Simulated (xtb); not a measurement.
**GFN1-xTB run of doublet C2H2AlF+**

Aim: the electrostatic solvation energy at fixed shape (ddCOSMO, acetone) of doublet C2H2AlF+ at GFN1-xTB, from 2 runs. 

The calculation is run with xtb 6.7.1.

6 further runs of the same task are left out: 1 that didn't finish, 5 set aside as unsound or not needed.

## (1) The system as given

C2H2AlF+: 6 atoms, total charge +1, spin state doublet. SMILES of the parent species: `[F][Al]1[CH]=[CH]1`. The shape was relaxed beforehand at GFN2-xTB.

Bond lengths: F1–Al2 1.652 Å, Al2–C3 1.920 Å, Al2–C4 1.918 Å, C3–C4 1.395 Å, C3–H5 1.090 Å, C4–H6 1.090 Å. Angles: F1–Al2–C3 158.5°, F1–Al2–C4 158.9°, C3–Al2–C4 42.6°, Al2–C3–C4 68.6°, Al2–C4–C3 68.8°, Al2–C3–H5 168.0°, C4–C3–H5 123.4°, Al2–C4–H6 167.5°, C3–C4–H6 123.7°.

## (2) The energy at GFN1-xTB

Input file geo.gen:

```
6 C
 F Al C H
   1  1     -1.80867200     -1.83874800      1.25999800
   2  2     -0.76552500     -0.78621800      0.52986500
   3  3      0.90719900     -0.03164400     -0.03581200
   4  3     -0.17134300      0.73251800     -0.48058700
   5  4      1.94642600      0.21918200     -0.24628200
   6  4     -0.06608400      1.64091000     -1.07338200
```

Run with:

```sh
$ xtb --gfn 1 -c 1 -u 1 -- geo.gen > out.txt 2> xtb.err
```

The program printed:

```text
* xtb version 6.7.1
   ID    Z sym.   atoms
    1    9 F      1
    2   13 Al     2
    3    6 C      3, 4
    4    1 H      5, 6

           -------------------------------------------------
          |                Calculation Setup                |
           -------------------------------------------------

          program call               : xtb --gfn 1 -c 1 -u 1 -- geo.gen
          coordinate file            : geo.gen
          omp threads                :                     1

           -------------------------------------------------
          |                 G F N 1 - x T B                 |
           -------------------------------------------------

      * Hamiltonian:
        H0-scaling (s, p, d)           1.850000    2.250000    2.000000
        zeta-weighting                 0.000000
      * Dispersion:
        s8                             2.400000
        a1                             0.630000
        a2                             5.000000
        s9                             0.000000
      * Repulsion:
        kExp                           1.500000
        rExp                           1.000000
      * Coulomb:
        alpha                          2.000000
        third order                    atomic
        anisotropic                    false
      * Halogen bond correction:
        rad-scale                      1.300000
        damping                        0.440000

          ...................................................
          :                      SETUP                      :
          :.................................................:
          :  # basis functions                  26          :
          :  # atomic orbitals                  25          :
          :  # shells                           13          :
          :  # electrons                        19          :
          :  # halogen bonds                     0          :
          :  max. iterations                   250          :
          :  Hamiltonian                  GFN1-xTB          :
          :  restarted?                      false          :
          :  GBSA solvation                  false          :
          :  PC potential                    false          :
          :  electronic temp.          300.0000000     K    :
          :  accuracy                    1.0000000          :
          :  -> integral cutoff          0.2500000E+02      :
          :  -> integral neglect         0.1000000E-07      :
          :  -> SCF convergence          0.1000000E-05 Eh   :
          :  -> wf. convergence          0.2000000E-04 e    :
          :  Broyden damping             0.4000000          :
          :  net charge                          1          :
          :  unpaired electrons                  1          :
          ...................................................

 iter      E             dE          RMSdq      gap      omega  full diag
   1    -11.1856117 -0.111856E+02  0.787E+00    1.94       0.0  T
   2    -11.2115268 -0.259151E-01  0.440E+00    1.86       1.0  T
   3    -11.1987430  0.127838E-01  0.201E+00    1.98       1.0  T
   4    -11.2174947 -0.187517E-01  0.186E-01    1.78       1.0  T
   5    -11.2178679 -0.373242E-03  0.117E-01    1.88       1.0  T
   6    -11.2179527 -0.847903E-04  0.700E-03    1.86       5.8  T
   7    -11.2179529 -0.174185E-06  0.348E-03    1.86      11.7  T
   8    -11.2179529 -0.363055E-07  0.156E-03    1.86      26.2  T
   9    -11.2179529 -0.457323E-08  0.149E-05    1.86    2744.2  T
  10    -11.2179529 -0.235900E-11  0.151E-06    1.86   27053.8  T

   *** convergence criteria satisfied after 10 iterations ***

         #    Occupation            Energy/Eh            Energy/eV
      -------------------------------------------------------------
         1        2.0000           -1.0538163             -28.6758
       ...           ...                  ...                  ...
         4        2.0000           -0.8051698             -21.9098
         5        2.0000           -0.7635430             -20.7771
         6        2.0000           -0.7543025             -20.5256
         7        2.0000           -0.7542948             -20.5254
         8        2.0000           -0.7223491             -19.6561
         9        2.0000           -0.7109534             -19.3460
        10        1.0000           -0.6391451             -17.3920 (HOMO)
        11                         -0.5709588             -15.5366 (LUMO)
        12                         -0.5315156             -14.4633
        13                         -0.3314811              -9.0201
        14                         -0.3289231              -8.9505
        15                         -0.3269017              -8.8954
       ...                                ...                  ...
        25                          0.7600706              20.6826
      -------------------------------------------------------------
                  HL-Gap            0.0681863 Eh            1.8554 eV
             Fermi-level           -0.6400506 Eh          -17.4167 eV

 SCC (total)                   0 d,  0 h,  0 min,  0.004 sec
 SCC setup                      ...        0 min,  0.000 sec (  2.163%)
 Dispersion                     ...        0 min,  0.000 sec (  0.818%)
 classical contributions        ...        0 min,  0.000 sec (  0.160%)
 integral evaluation            ...        0 min,  0.001 sec ( 22.725%)
 iterations                     ...        0 min,  0.001 sec ( 36.588%)
 molecular gradient             ...        0 min,  0.001 sec ( 33.920%)
 printout                       ...        0 min,  0.000 sec (  3.317%)

         :::::::::::::::::::::::::::::::::::::::::::::::::::::
         ::                     SUMMARY                     ::
         :::::::::::::::::::::::::::::::::::::::::::::::::::::
         :: total energy             -11.126051648893 Eh    ::
         :: gradient norm              0.105370007160 Eh/a0 ::
         :: HOMO-LUMO gap              1.855443679988 eV    ::
         ::.................................................::
         :: SCC energy               -11.217952945725 Eh    ::
         :: -> electrostatic           0.138239810200 Eh    ::
         :: repulsion energy           0.093227096995 Eh    ::
         :: dispersion energy         -0.001325800163 Eh    ::
         :: halogen bond corr.         0.000000000000 Eh    ::
         :: add. restraining           0.000000000000 Eh    ::
         :: total charge               1.000000000000 e     ::
         :::::::::::::::::::::::::::::::::::::::::::::::::::::

           -------------------------------------------------
          |                Property Printout                |
           -------------------------------------------------

    * Orbital Energies and Occupations

         #    Occupation            Energy/Eh            Energy/eV
      -------------------------------------------------------------
         1        2.0000           -1.0538163             -28.6758
         2        2.0000           -0.8889432             -24.1894
         3        2.0000           -0.8232393             -22.4015
         4        2.0000           -0.8051698             -21.9098
         5        2.0000           -0.7635430             -20.7771
         6        2.0000           -0.7543025             -20.5256
         7        2.0000           -0.7542948             -20.5254
         8        2.0000           -0.7223491             -19.6561
         9        2.0000           -0.7109534             -19.3460
        10        1.0000           -0.6391451             -17.3920 (HOMO)
        11                         -0.5709588             -15.5366 (LUMO)
        12                         -0.5315156             -14.4633
        13                         -0.3314811              -9.0201
        14                         -0.3289231              -8.9505
        15                         -0.3269017              -8.8954
        16                         -0.3207284              -8.7275
        17                         -0.3142544              -8.5513
        18                         -0.2682769              -7.3002
        19                         -0.2256654              -6.1407
        20                         -0.0880111              -2.3949
        21                         -0.0587418              -1.5984
       ...                                ...                  ...
        25                          0.7600706              20.6826
      -------------------------------------------------------------
                  HL-Gap            0.0681863 Eh            1.8554 eV
             Fermi-level           -0.6400506 Eh          -17.4167 eV

  Mulliken/CM5 charges         n(s)   n(p)   n(d)
     1     -0.19184 -0.17658   1.776  5.416  0.000
     2      0.79997  0.71332   1.024  0.835  0.341
     3      0.02790  0.01034   1.152  2.820  0.000
     4      0.02825  0.01083   1.151  2.821  0.000
     5      0.16776  0.22098   0.832  0.000  0.000
     6      0.16795  0.22112   0.832  0.000  0.000

Wiberg/Mayer (AO) data.
largest (>0.10) Wiberg bond orders for each atom

 ---------------------------------------------------------------------------
     #   Z sym  total        # sym  WBO       # sym  WBO       # sym  WBO
 ---------------------------------------------------------------------------
     1   9      1.390 --     2      1.251
     2  13      3.008 --     1      1.251     4      0.851     3      0.848
     3   6      3.809 --     4      1.968     5      0.898     2      0.848
     4   6      3.813 --     3      1.968     6      0.897     2      0.851
     5   1      0.966 --     3      0.898
     6   1      0.966 --     4      0.897
 ---------------------------------------------------------------------------

Topologies differ in total number of bonds
Writing topology from bond orders to xtbtopo.mol

 dipole moment from electron density (au)
     X       Y       Z
   0.0122  -0.0119  -0.0207  total (Debye):    0.068

           -------------------------------------------------
          | TOTAL ENERGY              -11.126051648893 Eh   |
          | GRADIENT NORM               0.105370007160 Eh/α |
          | HOMO-LUMO GAP               1.855443679988 eV   |
           -------------------------------------------------

------------------------------------------------------------------------
------------------------------------------------------------------------
 total:
 * wall-time:     0 d,  0 h,  0 min,  0.008 sec
 *  cpu-time:     0 d,  0 h,  0 min,  0.008 sec
 * ratio c/w:     0.998 speedup
 SCF:
 * wall-time:     0 d,  0 h,  0 min,  0.004 sec
 *  cpu-time:     0 d,  0 h,  0 min,  0.004 sec
 * ratio c/w:     1.000 speedup
```

Standard error:

```text
normal termination of xtb
```

It took 0.022 s on 1 thread of Arm Neoverse V1, shared host.

(Part 1 of 2 ends here.)
